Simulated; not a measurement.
# ScCo2: the cost of one run

Computed with an electronic-structure code (DFT PBE, scalar-relativistic, plane waves, PAW, unless a step's input says otherwise).

2 further runs of the same task are left out: 1 that didn't finish, 1 set aside as unsound or not needed.

**1. The starting structure**

The structure is trigonal, space group R-3m (No. 166). Conventional cell: a = 3.989 Å, b = 3.989 Å, c = 16.722 Å, α = 90.00°, β = 90.00°, γ = 120.00°. Sc (site symmetry -3m) has 12 Co at 2.43 to 2.60 Å as nearest neighbours. Sc (site symmetry -3m) is surrounded by 2 Co at 2.00 Å. Co (site symmetry 3m) has 1 Co at 1.99 Å and 1 Sc at 2.00 Å as nearest neighbours. Around Co (site symmetry 3m) lie 1 Co at 1.99 Å.

Coordinates:

```
Sc Co
1.0
     1.99455    1.15155    5.57403
    -1.99455    1.15155    5.57403
     0.00000   -2.30310    5.57403
Sc Co
2 4
Direct
  0.50000 0.50000 0.50000
  0.00000 0.00000 0.00000
  0.11956 0.11956 0.11956
  0.88044 0.88044 0.88044
  0.76116 0.76116 0.76116
  0.23884 0.23884 0.23884
```

The cell is invented: random cell by space group and Wyckoff sites (R-3m, No. 166). The dimensions are guesses.

**2. The guess as it stands, on a coarse mesh**

File input.yaml:

```yaml
crystal:
  lattice:
    - [1.99454641, 1.15155191, 5.5740321]
    - [-1.99454641, 1.15155191, 5.5740321]
    - [0.0, -2.30310381, 5.5740321]
  atoms:
    - { symbol: Sc, position: [0.5, 0.5, 0.5] }
    - { symbol: Sc, position: [0.0, 0.0, 0.0] }
    - { symbol: Co, position: [0.11955626, 0.11955626, 0.11955626], spin: -3.0 }
    - { symbol: Co, position: [0.88044374, 0.88044374, 0.88044374], spin: -3.0 }
    - { symbol: Co, position: [0.7611645, 0.7611645, 0.7611645], spin: -3.0 }
    - { symbol: Co, position: [0.2388355, 0.2388355, 0.2388355], spin: 3.0 }
basis:
  ecutwfc: 420
kpoints:
  mp_grid: { grid: [6, 6, 6] }
hamiltonian:
  xc: pbe
scf:
  occupations: { method: gaussian, width: 0.1 }
  lower_state_search: "off"
output:
  forces: true
  stress: true
  eigenvalues: true
  populations: true
magnetization:
  spin_polarized: true
```

Launch:

```bash
dft run input.yaml --threads 4 --pin off --max-ram 8192MiB --backend cpu --events-out ev --progress --plain --runs-dir out
```

**Question.** How long does this run take on 4 threads of Intel Xeon 6975P-C (Granite Rapids), shared host, and how much memory does it need?

About 12 s, with a peak of 0.58 GiB.
